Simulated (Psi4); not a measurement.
**UHF/6-31G(d) (spherical functions, sweep point 3) run of AlClOF (SMILES [O][Al]([F])[Cl])**

What is the vertical ionisation energy of AlClOF at UHF/6-31G* (spherical functions, sweep point 3)? 

The calculation is run with Psi4 1.11.

4 further runs of the same task are left out: 4 set aside as unsound or not needed.

### 1 The system as given

AlClOF has 4 atoms, charge 0, and is taken as a doublet. As SMILES, `[O][Al]([F])[Cl]`. Geometry: relaxed at PBE0-D4/def2-TZVP.

Bond lengths: O1–Al2 1.724 Å, Al2–F3 1.632 Å, Al2–Cl4 2.063 Å. Angles: O1–Al2–F3 118.6°, O1–Al2–Cl4 118.4°, F3–Al2–Cl4 122.9°.

### 2 A single-point energy at UHF/6-31G(d) (spherical functions, sweep point 3)

The input, calc.in:

```
memory 1.6 GB

molecule molecule1 {
  0 2
  O      0.993300     0.591700     1.294800
  Al     0.061900    -0.095200     0.016700
  F      0.278100    -1.671200    -0.348900
  Cl    -1.277700     1.114400    -0.982900
  symmetry c1
}

set {
  basis         6-31G*
  reference     uhf
  puream        true
  scf_type      pk
  d_convergence 0.0001
  e_convergence 0.0001
  maxiter       150
}

E = energy('scf')
```

Command:

```sh
$ psi4 -n 1 calc.in calc.out
```

calc.out:

```text
[...]
  Running in c1 symmetry.
[...]
  Nuclear repulsion =  186.705653566765818
[...]
  Multiplicity = 2
[...]
  Nalpha       = 24
  Nbeta        = 23
[...]
    Number of basis functions: 64
[...]
   @UHF iter   1:  -875.38150530417249   -9.66787e-01   1.16627e-02 DIIS/ADIIS
[...]
   @UHF iter  12:  -875.83271723644566   -1.06068e-05   1.02678e-05 DIIS
[...]
   @S^2 Observed:                7.561406298E-01
[...]
    Orbital Energies [Eh]
    ---------------------
    Alpha Occupied:
       1A   -104.829811     2A    -58.552682     3A    -26.285213
       4A    -20.635504     5A    -10.571046     6A     -8.038902
       7A     -8.036895     8A     -8.036872     9A     -4.974653
      10A     -3.291131    11A     -3.289911    12A     -3.288791
      13A     -1.567217    14A     -1.352640    15A     -1.108609
      16A     -0.704373    17A     -0.664494    18A     -0.650195
      19A     -0.644661    20A     -0.611295    21A     -0.564058
      22A     -0.553073    23A     -0.495618    24A     -0.492256
    Alpha Virtual:
      25A      0.064597    26A      0.083544    27A      0.162184
[...]
  @UHF Final Energy:  -875.83271723644566
   => Energetics <=
    Nuclear Repulsion Energy =            186.7056535667658181
    One-Electron Energy =               -1587.5488854998591250
    Two-Electron Energy =                 525.0105146966475331
    Total Energy =                       -875.8327172364456601
  UHF NO Occupations:
  HONO-2 :   22  A 1.9990925
  HONO-1 :   23  A 1.9984165
[...]
 Multipole Moments:
 ------------------------------------------------------------------------------------
     Multipole            Electronic (a.u.)      Nuclear  (a.u.)        Total (a.u.)
 ------------------------------------------------------------------------------------
 L = 1.  Multiply by 2.5417464519 to convert [e a0] to [Debye]
 Dipole X            :         -0.3050671            0.2281060           -0.0769611
 Dipole Y            :         -1.0999991            1.0524720           -0.0475271
 Dipole Z            :         -0.7525672            0.6504613           -0.1021059
 Magnitude           :                                                    0.1364091
[...]
```

Run time: 6.3 s. Hardware: 1 thread of Intel Xeon at 2.50GHz (Skylake/Cascade Lake), shared host; peak memory 0.22 GiB.

### 3 The singlet cation, same level

The input, calc.inp:

```
memory 1600 MB

molecule {
  1 1
  O      0.993300     0.591700     1.294800
  Al     0.061900    -0.095200     0.016700
  F      0.278100    -1.671200    -0.348900
  Cl    -1.277700     1.114400    -0.982900
  symmetry c1
}

set puream true
set scf_type pk
set d_convergence 0.0001
set e_convergence 0.0001

energy("hf/6-31G*")
```

Command:

```sh
$ psi4 calc.inp calc.out -n 1
```

calc.out:

```text
[...]
  Running in c1 symmetry.
[...]
  Nuclear repulsion =  186.705653566765818
[...]
  Multiplicity = 1
[...]
  Nalpha       = 23
  Nbeta        = 23
[...]
    Number of basis functions: 64
[...]
   @RHF iter   1:  -874.73993071716814   -3.25213e-01   1.26077e-02 DIIS/ADIIS
[...]
   @RHF iter  10:  -875.30194810134242   -6.37589e-05   4.64205e-05 DIIS
[...]
    Orbital Energies [Eh]
    ---------------------
    Doubly Occupied:
       1A   -105.054940     2A    -58.824759     3A    -26.493142
       4A    -21.141502     5A    -10.793307     6A     -8.260971
       7A     -8.258680     8A     -8.258402     9A     -5.245409
      10A     -3.562111    11A     -3.560568    12A     -3.558846
      13A     -1.768952    14A     -1.713016    15A     -1.317075
      16A     -1.050867    17A     -1.005316    18A     -0.894962
      19A     -0.848291    20A     -0.848053    21A     -0.769487
      22A     -0.700280    23A     -0.693263
[...]
  @RHF Final Energy:  -875.30194810134242
   => Energetics <=
    Nuclear Repulsion Energy =            186.7056535667658181
    One-Electron Energy =               -1574.7752453445637002
    Two-Electron Energy =                 512.7676436764555774
    Total Energy =                       -875.3019481013424183
[...]
 Multipole Moments:
 ------------------------------------------------------------------------------------
     Multipole            Electronic (a.u.)      Nuclear  (a.u.)        Total (a.u.)
 ------------------------------------------------------------------------------------
 L = 1.  Multiply by 2.5417464519 to convert [e a0] to [Debye]
 Dipole X            :          0.9502868            0.2281060            1.1783928
 Dipole Y            :         -0.3926135            1.0524720            0.6598585
 Dipole Z            :          0.8867094            0.6504613            1.5371707
 Magnitude           :                                                    2.0461956
[...]
```

Wall time 5.4 s (1 thread of Intel Xeon at 2.50GHz (Skylake/Cascade Lake), shared host); peak memory 0.22 GiB.

### 4 What came out

Level: UHF/6-31G* (spherical functions, sweep point 3).

```
                                          quantity          value
                      doublet AlClOF: total energy  -875.83272 Eh
                     doublet AlClOF: dipole moment         0.35 D
doublet AlClOF: HOMO energy (highest over α and β)      -13.38 eV
 doublet AlClOF: LUMO energy (lowest over α and β)        1.39 eV
                              doublet AlClOF: ⟨S²⟩          0.756
                      singlet cation: total energy  -875.30195 Eh
                       singlet cation: HOMO energy      -18.86 eV
                       singlet cation: LUMO energy      -11.74 eV
                     singlet cation: HOMO–LUMO gap        7.12 eV
vertical ionisation energy (to the singlet cation)      14.443 eV
```

Removing an electron at fixed nuclei costs 14.44 eV (333 kcal/mol). Only the singlet of the ionised species was computed; a triplet could lie lower.
